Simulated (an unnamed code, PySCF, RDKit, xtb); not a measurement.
**Isomers of C2H6OSW, a sample narrowed down**

A sample of isomers of C2H6OSW is drawn. Aim: find which of them has the lowest free energy at 298.15 K, then its properties. The sample is small against all isomers, and the most stable one of this formula need not be in it. One structure proposed beforehand is put among the starts (marked given), to see whether the search confirms or beats it.

Plan: many cheap relaxations first (GFN2-xTB), then density-functional screening, relaxation at PBE0-D4/def2-SVP, vibrations (at GFN2-xTB) and a final energy. The numbers are computed, not measured.

1 further run of the same task is left out (it didn't finish).

## (1) Candidates

Isomers were drawn by moving bonds and hydrogen atoms under normal valences; this is a sample, not all of them. O–O, O–halogen and N–halogen bonds and N–N–N chains are not drawn. That gives 1 candidate.

```
label                     SMILES     spin
 c422  [CH3][W]([CH3])(=[O])=[S]  singlet
```

Candidates are built by distance geometry, with a force field where one applies, in up to four conformers (letters a to d). 6 more come from a given structure, shaken or with two atoms exchanged.

## (2) Search with GFN2-xTB

All 10 starts are relaxed the same way. One of them, c500 (given structure shaken), in full:

start.xyz

```xyz
11
c500
C     -1.329065     1.095359     0.252308
C      1.687117    -0.774027    -0.380618
O      0.253317    -0.440955    -2.765785
S      1.382954     2.270873    -1.149764
W     -0.085156     0.369066    -1.096869
H     -1.197504     1.335765     0.824740
H     -2.568894     1.478520    -0.215305
H     -2.276073    -0.784284     0.317315
H      1.632631    -1.401454     1.592690
H      2.188394    -1.445040     0.111352
H      1.928604    -2.290401     0.120246
```

Started as:

```console
xtb start.xyz --gfn 2 --opt
```

The program printed, cut to the lines that bear on the results:

```text
* xtb version 6.7.1
[...]
          :  # basis functions                  38          :
[...]
          :  # electrons                        32          :
[...]
          :  Hamiltonian                  GFN2-xTB          :
[...]
          :  net charge                          0          :
          :  unpaired electrons                  0          :
[...]
   *** convergence criteria satisfied after 35 iterations ***
[...]
   *** GEOMETRY OPTIMIZATION CONVERGED AFTER 29 ITERATIONS ***
[...]
   *** convergence criteria satisfied after 3 iterations ***
[...]
         ::                     SUMMARY                     ::
         :::::::::::::::::::::::::::::::::::::::::::::::::::::
         :: total energy             -17.119205114597 Eh    ::
         :: gradient norm              0.000724092158 Eh/a0 ::
         :: HOMO-LUMO gap              1.800958739791 eV    ::
         ::.................................................::
         :: SCC energy               -17.256775900050 Eh    ::
         :: -> isotropic ES           -0.005945748764 Eh    ::
         :: -> anisotropic ES          0.000741148616 Eh    ::
         :: -> anisotropic XC          0.003675876976 Eh    ::
         :: -> dispersion             -0.007572938174 Eh    ::
         :: repulsion energy           0.137570785453 Eh    ::
         :: add. restraining           0.000000000000 Eh    ::
         :: total charge              -0.000000000000 e     ::
         :::::::::::::::::::::::::::::::::::::::::::::::::::::
[...]
        16        2.0000           -0.3764841             -10.2447 (HOMO)
        17                         -0.3103001              -8.4437 (LUMO)
[...]
     #   Z          covCN         q      C6AA      α(0)
     1   6 C        3.686    -0.231    25.357     7.209
     2   6 C        3.686    -0.231    25.359     7.209
     3   8 O        0.830    -0.478    23.320     6.474
     4  16 S        0.947    -0.371   155.280    21.077
     5  74 W        3.618     0.823   421.398    45.275
     6   1 H        0.922     0.081     1.968     2.194
     7   1 H        0.923     0.086     1.915     2.164
     8   1 H        0.922     0.077     2.011     2.218
     9   1 H        0.921     0.081     1.970     2.195
    10   1 H        0.923     0.086     1.921     2.167
    11   1 H        0.922     0.077     2.006     2.215
[...]
     #   Z sym  total        # sym  WBO       # sym  WBO       # sym  WBO
 ---------------------------------------------------------------------------
     1   6 C    3.888 --     5 W    1.040     7 H    0.908     8 H    0.899
                             6 H    0.891
     2   6 C    3.887 --     5 W    1.041    11 H    0.911    10 H    0.908
                             9 H    0.878
     3   8 O    2.424 --     5 W    2.183     4 S    0.113
     4  16 S    2.503 --     5 W    2.226     3 O    0.113
     5  74 W    6.978 --     4 S    2.226     3 O    2.183     2 C    1.041
                             1 C    1.040     9 H    0.103
     6   1 H    0.993 --     1 C    0.891
     7   1 H    0.992 --     1 C    0.908
     8   1 H    0.994 --     1 C    0.899
     9   1 H    0.993 --     2 C    0.878     5 W    0.103
    10   1 H    0.992 --     2 C    0.908
[...]
molecular dipole:
                 x           y           z       tot (Debye)
 q only:       -0.473      -0.837       1.690
   full:       -0.796      -1.402       1.943       6.417
molecular quadrupole (traceless):
[...]
          | TOTAL ENERGY              -17.119205114597 Eh   |
          | GRADIENT NORM               0.000724092158 Eh/α |
          | HOMO-LUMO GAP               1.800958739791 eV   |
           -------------------------------------------------
[...]
```

## (3) Distinct minima at GFN2-xTB

9 of the 10 relaxations converged; 7 ended on a minimum already found. 2 distinct structures remain:

```
label    start                SMILES after     spin  energy (kcal/mol)
c422c    drawn   [CH3][W]([CH3])(=[O])=[S]  singlet                0.0
 c858  altered  [CH2][WH]([CH3])([O])[S] ‡  triplet               41.6
```

‡ marks the bonded skeleton alone, with all bonds drawn single: no Lewis structure was assigned that passes a check against the bond lengths.

GFN2-xTB has no spin polarisation, so it can't rank spin states and is rough for open shells.

## (4) Single points on the low minima

A choice of the minima (the low ones first, few conformers of a pattern, up to a cap) and the lowest that fell apart get a single point at r2SCAN-D4/def2-SVP on the tight-binding geometry. The lowest singlets are also tried as triplets at the same geometry (label ending in t). The first, c422c:

input.yaml

```yaml
crystal:
  periodic: [false, false, false]
  atoms:
    - {symbol: C, position_ang: [-2.429912, 0.662241, -0.701794]}
    - {symbol: C, position_ang: [0.697468, -0.890681, -0.262979]}
    - {symbol: O, position_ang: [-1.008446, 0.325752, 2.145940]}
    - {symbol: S, position_ang: [-2.220308, -2.445706, 0.914570]}
    - {symbol: W, position_ang: [-1.229514, -0.510157, 0.701673]}
    - {symbol: H, position_ang: [-2.263957, 1.754611, -0.651396]}
    - {symbol: H, position_ang: [-3.521768, 0.529208, -0.595624]}
    - {symbol: H, position_ang: [-2.198239, 0.363647, -1.749214]}
    - {symbol: H, position_ang: [1.095939, 0.022635, -0.756327]}
    - {symbol: H, position_ang: [1.500977, -1.220020, 0.420180]}
    - {symbol: H, position_ang: [0.643800, -1.670881, -1.049208]}
basis:
  gaussian:
    orbitals: def2-SVP
magnetization:
  spin_polarized: false
  initial_magnetization: 0
scf:
  lower_state_search: off
output: {orbitals: {seedname: orbitals}}
hamiltonian:
  xc: r2scan
  dispersion: d4
```

Started as:

```console
dft run input.yaml --threads 2 --pin off --max-ram 5220MiB --events-out events.jsonl --progress --plain --runs-dir runs
```

The program printed, cut to the lines that bear on the results:

```text
Warning: RAYON_NUM_THREADS=2 ignored (pool sized by the plan → 2); use --threads N
Functional definition: r2SCAN
  name "r2SCAN"
[...]
1319 factors; their error is unknown
[...]
mean field -16874.13542130 eV, -620.1130390328 hartree, gradient 5.9e-6 eV, S^2 0.000000; 0 other end points of the search recorded, 0 dependent functions left out
reference -16874.13544157 eV, -620.1130397778 hartree; 28, 28 occupied and 94, 94 virtual orbitals, 1319 factors
Total energy: -16874.20286365 eV, -620.1155174936 hartree
Checks for a lower state left out: stability, starts, cluster_reference, orbital_swaps, neighbouring_geometries, increment
```

It took 2.1 s on 2 threads of Intel Xeon Platinum 8488C (Sapphire Rapids), shared host; peak memory 0.17 GiB.

Relative energies in kcal/mol, each column from its lowest structure that stays in one piece:

```csv
label,SMILES,spin,GFN2-xTB,r2SCAN-D4/def2-SVP
c422c,[CH3][W]([CH3])(=[O])=[S],singlet,0.0,0.0
c422ct,[CH3][W]([CH3])(=[O])=[S],triplet,–,59.9
c858,[CH2][WH]([CH3])([O])[S] ‡,triplet,41.6,100.8
```

‡ marks the bonded skeleton alone, with all bonds drawn single: no Lewis structure was assigned that passes a check against the bond lengths.

## (5) Refinement at PBE0-D4/def2-SVP

3 candidates are relaxed at PBE0-D4/def2-SVP (chosen among the lowest in one piece, with other spins of them). The first, c422c:

input.yaml

```yaml
basis:
  gaussian: {orbitals: def2-SVP}
crystal:
  periodic: [false, false, false]
  atoms:
    - symbol: C
      position_ang: [-2.429912, 0.662241, -0.701794]
    - symbol: C
      position_ang: [0.697468, -0.890681, -0.262979]
    - symbol: O
      position_ang: [-1.008446, 0.325752, 2.145940]
    - symbol: S
      position_ang: [-2.220308, -2.445706, 0.914570]
    - symbol: W
      position_ang: [-1.229514, -0.510157, 0.701673]
    - symbol: H
      position_ang: [-2.263957, 1.754611, -0.651396]
    - symbol: H
      position_ang: [-3.521768, 0.529208, -0.595624]
    - symbol: H
      position_ang: [-2.198239, 0.363647, -1.749214]
    - symbol: H
      position_ang: [1.095939, 0.022635, -0.756327]
    - symbol: H
      position_ang: [1.500977, -1.220020, 0.420180]
    - symbol: H
      position_ang: [0.643800, -1.670881, -1.049208]
relax: {f_tol: 0.006}
scf: {lower_state_search: "off"}
hamiltonian: {xc: {name: PBE0}, dispersion: d4}
```

Started as:

```console
dft run input.yaml --threads 2 --pin off --max-ram 5220MiB --events-out events.jsonl --progress --plain --runs-dir runs
```

The program printed, cut to the lines that bear on the results:

```text
Warning: RAYON_NUM_THREADS=2 ignored (pool sized by the plan → 2); use --threads N
[...]
Functional definition: PBE0
  name "PBE0"
[...]
1315 factors; integrals over basis functions are off by at most 3.9e-4 eV
[...]
mean field -16866.86276288 eV, -619.8457737656 hartree, gradient 1.6e-6 eV, S^2 0.000000; 0 other end points of the search recorded, 0 dependent functions left out
[...]
reference -16866.86280982 eV, -619.8457754907 hartree; 28, 28 occupied and 94, 94 virtual orbitals, 1315 factors
relax step   1: F+E_penalty+E_count = -16867.09891645 eV  Δ(F+E_penalty+E_count) = +0.000e0 eV  max|allowed force component| = 2.723e0 eV/Å  Δτ_max = 0.0000 Å  (19 SCF iters, accepted)
[...]
relax step   4: F+E_penalty+E_count = -16867.39182529 eV  Δ(F+E_penalty+E_count) = -1.342e-2 eV  max|allowed force component| = 2.972e-1 eV/Å  Δτ_max = 0.0741 Å  (23 SCF iters, accepted)
[...]
Atom 2 at    -1.059810     0.323824     1.994097 Å, force     0.000088     0.000454    -0.000132 eV/Å
Atom 3 at    -2.134409    -2.436121     0.873421 Å, force     0.000256     0.000375    -0.000342 eV/Å
Atom 4 at    -1.218306    -0.534558     0.540019 Å, force    -0.000517    -0.001339     0.001263 eV/Å
Atom 5 at    -1.959622     1.578477    -0.900610 Å, force     0.000139    -0.000177    -0.000430 eV/Å
Atom 6 at    -3.442623     0.777756    -0.305694 Å, force     0.000311     0.000103    -0.000238 eV/Å
Atom 7 at    -2.565114     0.073833    -1.694701 Å, force     0.000160     0.000019    -0.000105 eV/Å
Atom 8 at     1.172959     0.156068    -0.405489 Å, force     0.000006     0.000178    -0.000201 eV/Å
Atom 9 at     1.357269    -1.397555     0.458582 Å, force    -0.000044     0.000221    -0.000078 eV/Å
Atom 10 at     0.648488    -1.387548    -1.182262 Å, force     0.000127     0.000564    -0.000342 eV/Å
Dipole moment:     0.239746     0.288175    -0.685389 e Å
Checks for a lower state left out: stability, starts, cluster_reference, orbital_swaps, neighbouring_geometries, increment
```

Wall time 45 s (2 threads of Intel Xeon Platinum 8488C (Sapphire Rapids), shared host); peak memory 0.28 GiB.

Energy change by step (eV): 0.0000, -0.1876, -0.2795, -0.2929, -0.2966, -0.3035, -0.3069, -0.3074, -0.3082, -0.3082, -0.3083, -0.3083.

After the run. Bond lengths: C1–W5 2.097 Å, C2–W5 2.097 Å, O3–W5 1.696 Å, S4–W5 2.137 Å, C1–H6 1.105 Å, C1–H7 1.102 Å, C1–H8 1.104 Å, C2–H9 1.105 Å, C2–H10 1.102 Å, C2–H11 1.104 Å. Some angles: C1–W5–C2 113.0°, C1–W5–O3 107.5°, C1–W5–S4 109.0°, C2–W5–O3 107.5°, C2–W5–S4 109.0°, O3–W5–S4 110.9°, W5–C1–H6 108.5°, W5–C1–H7 112.6°, W5–C1–H8 109.7°, W5–C2–H9 108.5°.

## (6) The relaxed candidates

| label | spin | r2SCAN-D4/def2-SVP (kcal/mol) | PBE0-D4/def2-SVP, relaxed (kcal/mol) | time | note |
| --- | --- | --- | --- | --- | --- |
| c422c | singlet | 0.0 | 0.0 | 45 s |  |
| c422ct | triplet | 59.9 | 51.5 | 2.5 min |  |
| c858 | triplet | 100.8 | 62.0 | 4.3 min | rearranged to [CH2][W]([CH3])([O])[SH] ‡ |

‡ marks the bonded skeleton alone, with all bonds drawn single: no Lewis structure was assigned that passes a check against the bond lengths.

c422c: Bond lengths: C1–W5 2.097 Å, C2–W5 2.097 Å, O3–W5 1.696 Å, S4–W5 2.137 Å, C1–H6 1.105 Å, C1–H7 1.102 Å, C1–H8 1.104 Å, C2–H9 1.105 Å, C2–H10 1.102 Å, C2–H11 1.104 Å. Some angles: C1–W5–C2 113.0°, C1–W5–O3 107.5°, C1–W5–S4 109.0°, C2–W5–O3 107.5°, C2–W5–S4 109.0°, O3–W5–S4 110.9°, W5–C1–H6 108.5°, W5–C1–H7 112.6°, W5–C1–H8 109.7°, W5–C2–H9 108.5°.

c422ct: Bond lengths: C1–W5 2.106 Å, C2–W5 2.106 Å, O3–W5 1.690 Å, S4–W5 2.376 Å, C1–H6 1.102 Å, C1–H7 1.104 Å, C1–H8 1.107 Å, C2–H9 1.102 Å, C2–H10 1.104 Å, C2–H11 1.107 Å. Some angles: C1–W5–C2 95.3°, C1–W5–O3 105.5°, C1–W5–S4 110.8°, C2–W5–O3 105.5°, C2–W5–S4 110.8°, O3–W5–S4 124.8°, W5–C1–H6 112.7°, W5–C1–H7 112.7°, W5–C1–H8 106.9°, W5–C2–H9 112.7°.

c858: Bond lengths: C1–W5 2.076 Å, C2–W5 2.104 Å, O3–W5 1.694 Å, S4–W5 2.345 Å, S4–H6 1.359 Å, C1–H7 1.101 Å, C1–H8 1.102 Å, C2–H9 1.108 Å, C2–H10 1.103 Å, C2–H11 1.103 Å. Some angles: C1–W5–C2 112.4°, C1–W5–O3 115.6°, C1–W5–S4 113.3°, C2–W5–O3 104.3°, C2–W5–S4 95.2°, O3–W5–S4 113.8°, W5–C1–H7 123.3°, W5–C1–H8 124.8°, W5–C2–H9 105.5°, W5–C2–H10 114.4°.

## (7) Are they minima? Harmonic frequencies

The lowest few in one piece go on as finalists. In this search the thermal terms come from GFN2-xTB at its own nearest minimum. The first, c422c:

start.xyz

```xyz
11
c422c
C     -2.442291     0.598551    -0.731274
C      0.709498    -0.832077    -0.230266
O     -1.059810     0.323824     1.994097
S     -2.134409    -2.436121     0.873421
W     -1.218306    -0.534558     0.540019
H     -1.959622     1.578477    -0.900610
H     -3.442623     0.777756    -0.305694
H     -2.565114     0.073833    -1.694701
H      1.172959     0.156068    -0.405489
H      1.357269    -1.397555     0.458582
H      0.648488    -1.387548    -1.182262
```

Started as:

```console
xtb start.xyz --gfn 2 --ohess tight
```

The program printed, cut to the lines that bear on the results:

```text
* xtb version 6.7.1
[...]
          :  # basis functions                  38          :
[...]
          :  # electrons                        32          :
[...]
          :  Hamiltonian                  GFN2-xTB          :
[...]
          :  net charge                          0          :
          :  unpaired electrons                  0          :
[...]
   *** convergence criteria satisfied after 25 iterations ***
[...]
   *** GEOMETRY OPTIMIZATION CONVERGED AFTER 9 ITERATIONS ***
[...]
   *** convergence criteria satisfied after 4 iterations ***
[...]
         ::                     SUMMARY                     ::
         :::::::::::::::::::::::::::::::::::::::::::::::::::::
         :: total energy             -17.119205593469 Eh    ::
         :: gradient norm              0.000301501737 Eh/a0 ::
         :: HOMO-LUMO gap              1.778929377808 eV    ::
         ::.................................................::
         :: SCC energy               -17.256643860011 Eh    ::
         :: -> isotropic ES           -0.006385561276 Eh    ::
         :: -> anisotropic ES          0.000692970772 Eh    ::
         :: -> anisotropic XC          0.003675342278 Eh    ::
         :: -> dispersion             -0.007570093150 Eh    ::
         :: repulsion energy           0.137438266542 Eh    ::
         :: add. restraining           0.000000000000 Eh    ::
         :: total charge              -0.000000000000 e     ::
         :::::::::::::::::::::::::::::::::::::::::::::::::::::
[...]
        16        2.0000           -0.3761297             -10.2350 (HOMO)
        17                         -0.3107560              -8.4561 (LUMO)
[...]
molecular dipole:
                 x           y           z       tot (Debye)
 q only:        0.591       0.703      -1.710
Molecule has the following symmetry elements: (sigma)
It seems to be the Cs point group
[...]
          | TOTAL ENERGY              -17.119205593442 Eh   |
          | TOTAL ENTHALPY            -17.039880026369 Eh   |
          | TOTAL FREE ENERGY         -17.083909128498 Eh   |
          | GRADIENT NORM               0.000301171538 Eh/α |
[...]
```

## (8) Zero-point energy and free-energy terms

As xtb prints them, at 298.15 K, with its own treatment of low modes:

| label | SMILES | spin | lowest mode (cm⁻¹) | zero-point (kcal/mol) | G − E (kcal/mol) |
| --- | --- | --- | --- | --- | --- |
| c422c | [CH3][W]([CH3])(=[O])=[S] | singlet | 23i | 43.8 | 22.1 |
| c422ct | [CH3][W]([CH3])([O])[S] ‡ | triplet | 60 | 44.2 | 21.5 |
| c858 | [CH2][W]([CH3])([O])[SH] ‡ | triplet | 86 | 40.9 | 18.5 |

‡ marks the bonded skeleton alone, with all bonds drawn single: no Lewis structure was assigned that passes a check against the bond lengths.

c422c keeps an imaginary mode, a small one that points to a nearly free motion; the harmonic terms are rough for it.

## (9) Last filter: a higher level

Each finalist gets a single point at CCSD(T)/def2-SVP + MP2/def2-TZVPP - MP2/def2-SVP.

c422c, CCSD(T)/def2-SVP:

input.yaml

```yaml
basis:
  gaussian:
    orbitals: def2-SVP
crystal:
  periodic: [false, false, false]
  atoms:
    - {symbol: C, position_ang: [-2.442291, 0.598551, -0.731274]}
    - {symbol: C, position_ang: [0.709498, -0.832077, -0.230266]}
    - {symbol: O, position_ang: [-1.059810, 0.323824, 1.994097]}
    - {symbol: S, position_ang: [-2.134409, -2.436121, 0.873421]}
    - {symbol: W, position_ang: [-1.218306, -0.534558, 0.540019]}
    - {symbol: H, position_ang: [-1.959622, 1.578477, -0.900610]}
    - {symbol: H, position_ang: [-3.442623, 0.777756, -0.305694]}
    - {symbol: H, position_ang: [-2.565114, 0.073833, -1.694701]}
    - {symbol: H, position_ang: [1.172959, 0.156068, -0.405489]}
    - {symbol: H, position_ang: [1.357269, -1.397555, 0.458582]}
    - {symbol: H, position_ang: [0.648488, -1.387548, -1.182262]}
correlation:
  method: ccsd_t
  frozen_orbitals: {W: 0, C: 1, S: 5, O: 1, H: 0}
```

Started as:

```console
dft run input.yaml --threads 2 --pin off --max-ram 5220MiB --events-out events.jsonl --progress --plain --runs-dir runs
```

The program printed, cut to the lines that bear on the results:

```text
Warning: RAYON_NUM_THREADS=2 ignored (pool sized by the plan → 2); use --threads N
Functional definition: HF
  name "HF"
[...]
1209 factors; integrals over basis functions are off by at most 1.2e-3 eV
[...]
mean field -16811.17886604 eV, -617.7994283007 hartree, gradient 2.6e-6 eV, S^2 0.000000; 2 other end points of the search recorded, 0 dependent functions left out
8 core orbitals not correlated: weight in the atoms' cores, before any rotation towards them, 1.000 or more for the frozen orbitals, at most 0.000 for the correlated occupied ones
reference -16811.17886604 eV, -617.7994283007 hartree; 20, 20 occupied and 94, 94 virtual orbitals, 1209 factors
second order -27.49296716 eV of doubles, -0.00000000 eV of singles
cycle   1  -25.18538773 eV  change     2.3e0 eV  update   2.8e-1
[...]
cycle  14  -26.98427762 eV  change    2.9e-5 eV  update   1.3e-5
perturbative correction -1.38869209 eV, -0.0510334932 hartree
Total energy: -16839.55183576 eV, -618.8421157059 hartree
```

Wall time 26 s (2 threads of Intel Xeon Platinum 8488C (Sapphire Rapids), shared host); peak memory 0.82 GiB.

## (10) c422c at MP2/def2-TZVPP

input.yaml: that of step 9 with these lines changed.

```diff
@@ -1,4 +1 @@
-basis:
-  gaussian:
-    orbitals: def2-SVP
 crystal:
@@ -17,4 +14,7 @@
     - {symbol: H, position_ang: [0.648488, -1.387548, -1.182262]}
+basis:
+  gaussian:
+    orbitals: def2-TZVPP
 correlation:
-  method: ccsd_t
+  method: mp2
   frozen_orbitals: {W: 0, C: 1, S: 5, O: 1, H: 0}
```

Started as:

```console
dft run input.yaml --threads 2 --pin off --max-ram 5220MiB --events-out events.jsonl --progress --plain --runs-dir runs
```

The program printed, cut to the lines that bear on the results:

```text
Warning: RAYON_NUM_THREADS=2 ignored (pool sized by the plan → 2); use --threads N
[... 2 set-up lines as earlier in the session ...]
[...]
1660 factors; integrals over basis functions are off by at most 1.1e-3 eV
[...]
mean field -16820.85979681 eV, -618.1551959447 hartree, gradient 2.3e-6 eV, S^2 0.000000; 0 other end points of the search recorded, 0 dependent functions left out
8 core orbitals not correlated: weight in the atoms' cores, before any rotation towards them, 1.000 or more for the frozen orbitals, at most 0.000 for the correlated occupied ones
reference -16820.85979681 eV, -618.1551959447 hartree; 20, 20 occupied and 247, 247 virtual orbitals, 1660 factors
second order -35.25212036 eV of doubles, -0.00000000 eV of singles
Total energy: -16856.11191718 eV, -619.4506874733 hartree
```

It took 12 s on 2 threads of Intel Xeon Platinum 8488C (Sapphire Rapids), shared host; peak memory 0.8 GiB.

(Part 1 of 2 ends here.)
